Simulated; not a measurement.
**LiF: a response run at many settings**

Aim: for LiF, test how the response depends on the settings, sound and unsound.

Computed with an electronic-structure code (DFT LDA, scalar-relativistic, plane waves, PAW, unless a step's input says otherwise).

## (1) The starting structure

The structure is cubic, space group F-43m (No. 216). Conventional cell: a = 4.255 Å, b = 4.255 Å, c = 4.255 Å, α = 90.00°, β = 90.00°, γ = 90.00°. Li (site symmetry -43m) is surrounded by 4 F at 1.84 Å. F (site symmetry -43m) has 4 Li at 1.84 Å as nearest neighbours.

Structure file:

```
Li F
1.0
     0.00000    2.12770    2.12770
     2.12770    0.00000    2.12770
     2.12770    2.12770    0.00000
Li F
1 1
Direct
  0.00000 0.00000 0.00000
  0.25000 0.25000 0.25000
```

This is a trial structure built by rule; it need not be a known or stable form of this composition.

The cell is the ideal cubic zincblende prototype; whether it is the stable structure of this composition wasn't checked.

## (2) The reference run: phonons at Γ

Input file input.yaml:

```yaml
crystal:
  lattice:
    - [0.0, 2.1277, 2.1277]
    - [2.1277, 0.0, 2.1277]
    - [2.1277, 2.1277, 0.0]
  atoms:
    - { symbol: Li, position: [0.0, 0.0, 0.0] }
    - { symbol: F, position: [0.25, 0.25, 0.25] }
basis:
  ecutwfc: 420
kpoints:
  mp_grid: { grid: [10, 10, 10] }
hamiltonian:
  xc: lda
scf:
  occupations: { method: fixed }
output:
  eigenvalues: true
phonons:
  method: dfpt
  dielectric: true
  rigid_motions: translations
```

Run with:

```
> dft run input.yaml --threads 1 --pin off --max-ram 1228MiB --backend cpu --events-out ev --progress --plain --runs-dir out
```

The log of the run (excerpt; [...] marks lines left out):

```text
Warning: RAYON_NUM_THREADS=1 ignored (pool sized by the plan → 1); use --threads N
[...]
Pseudopotentials: kind: paw
Pseudopotential: Li, paw, valence charge 3, recommended cutoff 420 eV (normal), Li.paw
Pseudopotential: F, paw, valence charge 7, recommended cutoff 420 eV (normal), F.paw
Functional definition: SPW92
[...]
Crystal: 2 atoms, lattice volume = 19.265 Å³
Basis set: ecut = 420 eV, 339 PW (Γ), exchange–correlation on 48×48×48 points (8 copies of the dense FFT grid, shifted against one another)
Bands: 9, of which v1, the nominal top of the filled ones, is band 5 counted from 1 (4 counted from 0)
Symmetry: 24 space group operations
k-points: 171 of 1000 (irreducible under 4 space group operations, time reversal used)
[...]
SCF iter   1: F=—  HF=-998.596727 eV  |F-HF|=—  |Δ(HF+E_count)|=         —  Δρ=1.98e-2  dr2=5.33e-2  ethr=1.77e-3  ⟨swp⟩=4.0  Hψ=8486  notcnv=0  defer=289
[...]
SCF iter   7: F=-998.575982 eV  HF=-998.575982 eV  |F-HF|=1.28e-11  |Δ(HF+E_count)|=  6.98e-11  Δρ=4.47e-7  dr2=1.64e-11  ethr=1.00e-12  ⟨swp⟩=5.2  Hψ=5759  notcnv=0
[...]
NSCF: frozen V_eff on 2 k-points
DFPT response loops at Γ: preconditioner auto → none (the input reference at scf.mixing.eps_inf says where Resta's filter doesn't serve); β = 0.50; Broyden in place of MSR1
SCF converged after 7 iterations
Free energy (F): -998.575982 eV
[...]
E sigma→0 (E₀):  -998.575982 eV
Fermi energy:    -1.127846 eV
[...]
       -0.000000    -0.000000     1.928694
  ε⁰ (static dielectric tensor: ions relaxed, cell fixed):
        4.297111    -0.000000     0.000000
       -0.000000     4.297111     0.000000
        0.000000     0.000000     4.297111
  ε⁰ − ε∞ (ionic part):
        2.368417    -0.000000     0.000000
       -0.000000     2.368417     0.000000
        0.000000     0.000000     2.368417
  softest optical mode at Γ: 450.09 cm⁻¹; the repairs (sum rule, projections) moved no ω² at Γ by more than (1.83 cm⁻¹)²
  Born effective charges Z* (e; rows j = field, columns β = displacement):
    site 0:
         0.97715   -0.00000    0.00000
         0.00000    0.97715   -0.00000
         0.00000   -0.00000    0.97715
    site 1:
        -0.97715    0.00000   -0.00000
        -0.00000   -0.97715    0.00000
        -0.00000    0.00000   -0.97715
  Z* charge neutrality: 2.375e-6 e pre-enforcement
  k-mesh period / interband length: 30.1 Å / 0.77 Å = 38.96 at k = (0.0000, 0.0000, 0.0000), direct gap 7.746 eV — 14 or more, which is no proof of convergence
  optical modes at Γ without the LO–TO term, one row a degenerate level:
      ω (cm⁻¹)  modes    IR ((D/Å)²/amu)
        450.09      3            13.0010
  optical modes at Γ + LO–TO along q̂ = [1.0000, 0.0000, 0.0000]:
      ω (cm⁻¹)  modes    IR ((D/Å)²/amu)
        450.09      2             8.6673
        671.82      1             4.3337
  optical modes at Γ + LO–TO along q̂ = [0.0000, 1.0000, 0.0000]:
      ω (cm⁻¹)  modes    IR ((D/Å)²/amu)
        450.09      2             8.6673
        671.82      1             4.3337
  optical modes at Γ + LO–TO along q̂ = [0.0000, 0.0000, 1.0000]:
      ω (cm⁻¹)  modes    IR ((D/Å)²/amu)
        450.09      2             8.6673
        671.82      1             4.3337
```

Wall time 24 s (1 thread of Arm Neoverse N1, shared host); peak memory 0.37 GiB.

Optical levels at the zone centre, without the three acoustic modes and without the macroscopic field of LO modes (i: imaginary):

```csv
cm⁻¹,meV,modes,IR intensity ((D/Å)²/amu)
450,55.8,3,13.00
```

Born effective charges (e), diagonal parts, one row a distinct site:

```csv
atom,Z*xx,Z*yy,Z*zz,mean
Li1,0.98,0.98,0.98,0.98
F2,-0.98,-0.98,-0.98,-0.98
```

Each polar mode adds Δε = (4.92064×10⁷/V)·S/ν² along x (S its oscillator strength in e²/amu, ν in cm⁻¹, V = 19.26 Å³):

```csv
ν (cm⁻¹),S_xx,Δε
450.1,0.1878,2.37
```

The sum is 2.37; with ε∞,xx = 1.93 that makes 4.30, and the run's static tensor has 4.30.

For a wave vector along x the longitudinal modes lie at 672 cm⁻¹. The Lyddane–Sachs–Teller product Π(ν_LO/ν_TO)² = 2.23 matches ε0/ε∞ = 2.23.

## (3) Changed: SCF threshold 1e-06 eV

input.yaml, as its differences from that of step 2:

```diff
@@ -16,2 +16,3 @@
   occupations: { method: fixed }
+  convergence: { dr2_threshold: 1.0e-06 }
 output:
```

Run with:

```
> dft run input.yaml --threads 1 --pin off --max-ram 1228MiB --backend cpu --events-out ev --progress --plain --runs-dir out
```

The log of the run (excerpt; [...] marks lines left out):

```text
Warning: RAYON_NUM_THREADS=1 ignored (pool sized by the plan → 1); use --threads N
[...]
[... 4 set-up lines as earlier in the session ...]
[...]
Crystal: 2 atoms, lattice volume = 19.265 Å³
Basis set: ecut = 420 eV, 339 PW (Γ), exchange–correlation on 48×48×48 points (8 copies of the dense FFT grid, shifted against one another)
Bands: 9, of which v1, the nominal top of the filled ones, is band 5 counted from 1 (4 counted from 0)
[... 1 set-up line as earlier in the session ...]
k-points: 171 of 1000 (irreducible under 4 space group operations, time reversal used)
[...]
SCF iter   1: F=—  HF=-998.596727 eV  |F-HF|=—  |Δ(HF+E_count)|=         —  Δρ=1.98e-2  dr2=5.33e-2  ethr=1.77e-3  ⟨swp⟩=4.0  Hψ=8486  notcnv=0  defer=289
[...]
         0.00000    0.97751   -0.00000
        -0.00000   -0.00000    0.97751
    site 1:
        -0.97751    0.00000   -0.00000
        -0.00000   -0.97751    0.00000
         0.00000    0.00000   -0.97751
  Z* charge neutrality: 1.375e-3 e pre-enforcement
  k-mesh period / interband length: 30.1 Å / 0.77 Å = 38.96 at k = (0.0000, 0.0000, 0.0000), direct gap 7.746 eV — 14 or more, which is no proof of convergence
  optical modes at Γ without the LO–TO term, one row a degenerate level:
      ω (cm⁻¹)  modes    IR ((D/Å)²/amu)
        450.09      3            13.0106
  optical modes at Γ + LO–TO along q̂ = [1.0000, 0.0000, 0.0000]:
      ω (cm⁻¹)  modes    IR ((D/Å)²/amu)
        450.09      2             8.6737
        671.97      1             4.3369
  optical modes at Γ + LO–TO along q̂ = [0.0000, 1.0000, 0.0000]:
      ω (cm⁻¹)  modes    IR ((D/Å)²/amu)
        450.09      2             8.6737
        671.97      1             4.3369
  optical modes at Γ + LO–TO along q̂ = [0.0000, 0.0000, 1.0000]:
      ω (cm⁻¹)  modes    IR ((D/Å)²/amu)
        450.09      2             8.6737
        671.97      1             4.3369
```

Run time: 23 s. Hardware: 1 thread of Arm Neoverse N1, shared host; peak memory 0.37 GiB.

## (4) Changed: occupations gaussian, width 0.005 eV

input.yaml, as its differences from that of step 3:

```diff
@@ -15,4 +15,3 @@
 scf:
-  occupations: { method: fixed }
-  convergence: { dr2_threshold: 1.0e-06 }
+  occupations: { method: gaussian, width: 0.005 }
 output:
```

Run with:

```
> dft run input.yaml --threads 1 --pin off --max-ram 1228MiB --backend cpu --events-out ev --progress --plain --runs-dir out
```

The log of the run (excerpt; [...] marks lines left out):

```text
[...]
NSCF: frozen V_eff on 2 k-points
DFPT response loops at Γ: preconditioner auto → none (the input reference at scf.mixing.eps_inf says where Resta's filter doesn't serve); β = 0.50; Broyden in place of MSR1
SCF converged after 7 iterations
Free energy (F): -998.575982 eV
[...]
E sigma→0 (E₀):  -998.575982 eV
Fermi energy:    2.745150 eV
[...]
--- Band table (eV; the first three rows and the last of 171) ---
  k-point 0: bands = ["-40.2122", "-20.0917", "-1.1278", "-1.1278", "-1.1278", "6.6181", "18.1085", "18.1085", "18.1085"]
[...]
--- Phonons (Γ-DFPT): 2 representative perturbations + reference, on 171 of 1000 k-points (Σ response iterations 7) ---
[...]
    site 1:
        -0.97715    0.00000   -0.00000
        -0.00000   -0.97715    0.00000
         0.00000    0.00000   -0.97715
  Z* charge neutrality: 2.220e-6 e pre-enforcement
  k-mesh period / interband length: 30.1 Å / 0.77 Å = 38.96 at k = (0.0000, 0.0000, 0.0000), direct gap 7.746 eV — 14 or more, which is no proof of convergence
  optical modes at Γ without the LO–TO term, one row a degenerate level:
      ω (cm⁻¹)  modes    IR ((D/Å)²/amu)
        450.09      3            13.0010
  optical modes at Γ + LO–TO along q̂ = [1.0000, 0.0000, 0.0000]:
      ω (cm⁻¹)  modes    IR ((D/Å)²/amu)
        450.09      2             8.6673
        671.82      1             4.3337
  optical modes at Γ + LO–TO along q̂ = [0.0000, 1.0000, 0.0000]:
      ω (cm⁻¹)  modes    IR ((D/Å)²/amu)
        450.09      2             8.6673
        671.82      1             4.3337
  optical modes at Γ + LO–TO along q̂ = [0.0000, 0.0000, 1.0000]:
      ω (cm⁻¹)  modes    IR ((D/Å)²/amu)
        450.09      2             8.6673
        671.82      1             4.3337
```

It took 24 s on 1 thread of Arm Neoverse N1, shared host; peak memory 0.37 GiB.

## (5) The same with mixing β = 1.5

input.yaml, as its differences from that of step 4:

```diff
@@ -15,3 +15,5 @@
 scf:
-  occupations: { method: gaussian, width: 0.005 }
+  occupations: { method: fixed }
+  max_iter: 70
+  mixing: { beta: 1.5 }
 output:
```

Run with:

```
> dft run input.yaml --threads 1 --pin off --max-ram 1228MiB --backend cpu --events-out ev --progress --plain --runs-dir out
```

The log of the run:

```text
Error: invalid value for `scf.mixing.beta`: must be finite and in (0, 1]; got 1.5
```

It took 0.03 s on 1 thread of Arm Neoverse N1, shared host; peak memory 0.032 GiB.

The input was turned down before any cycle.

## (6) Trial: k mesh 6×6×6

input.yaml, as its differences from that of step 5:

```diff
@@ -11,3 +11,3 @@
 kpoints:
-  mp_grid: { grid: [10, 10, 10] }
+  mp_grid: { grid: [6, 6, 6] }
 hamiltonian:
@@ -16,4 +16,2 @@
   occupations: { method: fixed }
-  max_iter: 70
-  mixing: { beta: 1.5 }
 output:
```

Run with:

```
> dft run input.yaml --threads 1 --pin off --max-ram 1228MiB --backend cpu --events-out ev --progress --plain --runs-dir out
```

The log of the run (excerpt; [...] marks lines left out):

```text
[...]
NSCF: frozen V_eff on 2 k-points
DFPT response loops at Γ: preconditioner auto → none (the input reference at scf.mixing.eps_inf says where Resta's filter doesn't serve); β = 0.50; Broyden in place of MSR1
SCF converged after 7 iterations
Free energy (F): -998.576201 eV
[...]
E sigma→0 (E₀):  -998.576201 eV
Fermi energy:    -1.127758 eV
[...]
--- Band table (eV; the first three rows and the last of 46) ---
  k-point 0: bands = ["-40.2122", "-20.0917", "-1.1278", "-1.1278", "-1.1278", "6.6182", "18.1085", "18.1085", "18.1085"]
[...]
--- Phonons (Γ-DFPT): 2 representative perturbations + reference, on 46 of 216 k-points (Σ response iterations 7) ---
[...]
    site 1:
        -0.97715    0.00000   -0.00000
        -0.00000   -0.97715    0.00000
        -0.00000    0.00000   -0.97715
  Z* charge neutrality: 4.820e-7 e pre-enforcement
  k-mesh period / interband length: 18.1 Å / 0.76 Å = 23.77 at k = (0.0000, 0.0000, 0.0000), direct gap 7.746 eV — 14 or more, which is no proof of convergence
  optical modes at Γ without the LO–TO term, one row a degenerate level:
      ω (cm⁻¹)  modes    IR ((D/Å)²/amu)
        450.11      3            13.0008
  optical modes at Γ + LO–TO along q̂ = [1.0000, 0.0000, 0.0000]:
      ω (cm⁻¹)  modes    IR ((D/Å)²/amu)
        450.11      2             8.6672
        671.85      1             4.3336
  optical modes at Γ + LO–TO along q̂ = [0.0000, 1.0000, 0.0000]:
      ω (cm⁻¹)  modes    IR ((D/Å)²/amu)
        450.11      2             8.6672
        671.85      1             4.3336
  optical modes at Γ + LO–TO along q̂ = [0.0000, 0.0000, 1.0000]:
      ω (cm⁻¹)  modes    IR ((D/Å)²/amu)
        450.11      2             8.6672
        671.85      1             4.3336
```

Run time: 7 s. Hardware: 1 thread of Arm Neoverse N1, shared host; peak memory 0.3 GiB.

## (7) The same with cutoff 600 eV

input.yaml, as its differences from that of step 6:

```diff
@@ -9,5 +9,5 @@
 basis:
-  ecutwfc: 420
+  ecutwfc: 600
 kpoints:
-  mp_grid: { grid: [6, 6, 6] }
+  mp_grid: { grid: [10, 10, 10] }
 hamiltonian:
```

Run with:

```
> dft run input.yaml --threads 1 --pin off --max-ram 1228MiB --backend cpu --events-out ev --progress --plain --runs-dir out
```

The log of the run (excerpt; [...] marks lines left out):

```text
Warning: RAYON_NUM_THREADS=1 ignored (pool sized by the plan → 1); use --threads N
[...]
[... 4 set-up lines as earlier in the session ...]
[...]
Crystal: 2 atoms, lattice volume = 19.265 Å³
Basis set: ecut = 600 eV, 645 PW (Γ), exchange–correlation on 50×50×50 points (8 copies of the dense FFT grid, shifted against one another)
Bands: 9, of which v1, the nominal top of the filled ones, is band 5 counted from 1 (4 counted from 0)
[... 1 set-up line as earlier in the session ...]
k-points: 171 of 1000 (irreducible under 4 space group operations, time reversal used)
[...]
SCF iter   1: F=—  HF=-998.604439 eV  |F-HF|=—  |Δ(HF+E_count)|=         —  Δρ=1.94e-2  dr2=5.19e-2  ethr=1.77e-3  ⟨swp⟩=4.0  Hψ=8523  notcnv=0  defer=290
[...]
         0.00000    0.97713   -0.00000
         0.00000   -0.00000    0.97713
    site 1:
        -0.97713    0.00000   -0.00000
        -0.00000   -0.97713    0.00000
         0.00000    0.00000   -0.97713
  Z* charge neutrality: 3.401e-6 e pre-enforcement
  k-mesh period / interband length: 30.1 Å / 0.77 Å = 38.95 at k = (0.0000, 0.0000, 0.0000), direct gap 7.747 eV — 14 or more, which is no proof of convergence
  optical modes at Γ without the LO–TO term, one row a degenerate level:
      ω (cm⁻¹)  modes    IR ((D/Å)²/amu)
        450.29      3            13.0004
  optical modes at Γ + LO–TO along q̂ = [1.0000, 0.0000, 0.0000]:
      ω (cm⁻¹)  modes    IR ((D/Å)²/amu)
        450.29      2             8.6669
        671.91      1             4.3335
  optical modes at Γ + LO–TO along q̂ = [0.0000, 1.0000, 0.0000]:
      ω (cm⁻¹)  modes    IR ((D/Å)²/amu)
        450.29      2             8.6669
        671.91      1             4.3335
  optical modes at Γ + LO–TO along q̂ = [0.0000, 0.0000, 1.0000]:
      ω (cm⁻¹)  modes    IR ((D/Å)²/amu)
        450.29      2             8.6669
        671.91      1             4.3335
```

Wall time 35 s (1 thread of Arm Neoverse N1, shared host); peak memory 0.42 GiB.

## (8) The same with k mesh 1×1×1

input.yaml, as its differences from that of step 7:

```diff
@@ -9,5 +9,5 @@
 basis:
-  ecutwfc: 600
+  ecutwfc: 420
 kpoints:
-  mp_grid: { grid: [10, 10, 10] }
+  mp_grid: { grid: [1, 1, 1] }
 hamiltonian:
@@ -16,2 +16,3 @@
   occupations: { method: fixed }
+  max_iter: 60
 output:
```

Run with:

```
> dft run input.yaml --threads 1 --pin off --max-ram 1228MiB --backend cpu --events-out ev --progress --plain --runs-dir out
```

The log of the run (excerpt; [...] marks lines left out):

```text
Warning: RAYON_NUM_THREADS=1 ignored (pool sized by the plan → 1); use --threads N
[...]
[... 4 set-up lines as earlier in the session ...]
[...]
Crystal: 2 atoms, lattice volume = 19.265 Å³
Basis set: ecut = 420 eV, 339 PW (Γ), exchange–correlation on 48×48×48 points (8 copies of the dense FFT grid, shifted against one another)
Bands: 9, of which v1, the nominal top of the filled ones, is band 5 counted from 1 (4 counted from 0)
[... 1 set-up line as earlier in the session ...]
k-points: 1
[...]
SCF iter   1: F=—  HF=-993.622489 eV  |F-HF|=—  |Δ(HF+E_count)|=         —  Δρ=9.62e-2  dr2=1.39e0  ethr=1.77e-3  ⟨swp⟩=3.0  Hψ=46  notcnv=0
[...]
NSCF: frozen V_eff on 1 k-points
NSCF: frozen V_eff on 1 k-points
NSCF: frozen V_eff on 1 k-points
[...]
    site 1:
        -0.97713   -0.00000   -0.00000
         0.00000   -0.97713   -0.00000
        -0.00000   -0.00000   -0.97713
  Z* charge neutrality: 9.662e-5 e pre-enforcement
  solved inside a basis spanned on kpoints, on 4×4×4 k-points, its susceptibility summed on 8×8×8: ε∞ is read to err by 1.4e-2, Z* by 3.6e-2 e (field_mesh: kpoints solves on kpoints); Z* is corrected for what the basis lacks
  optical modes at Γ without the LO–TO term, one row a degenerate level:
      ω (cm⁻¹)  modes    IR ((D/Å)²/amu)
       -413.37      3            13.0004
  optical modes at Γ + LO–TO along q̂ = [1.0000, 0.0000, 0.0000]:
      ω (cm⁻¹)  modes    IR ((D/Å)²/amu)
       -413.37      2             8.6669
        278.95      1             4.3335
  optical modes at Γ + LO–TO along q̂ = [0.0000, 1.0000, 0.0000]:
      ω (cm⁻¹)  modes    IR ((D/Å)²/amu)
       -413.37      2             8.6669
        278.95      1             4.3335
  optical modes at Γ + LO–TO along q̂ = [0.0000, 0.0000, 1.0000]:
      ω (cm⁻¹)  modes    IR ((D/Å)²/amu)
       -413.37      2             8.6669
        278.95      1             4.3335
```

Run time: 12 s. Hardware: 1 thread of Arm Neoverse N1, shared host; peak memory 0.3 GiB.

[end of part 1 of 2]
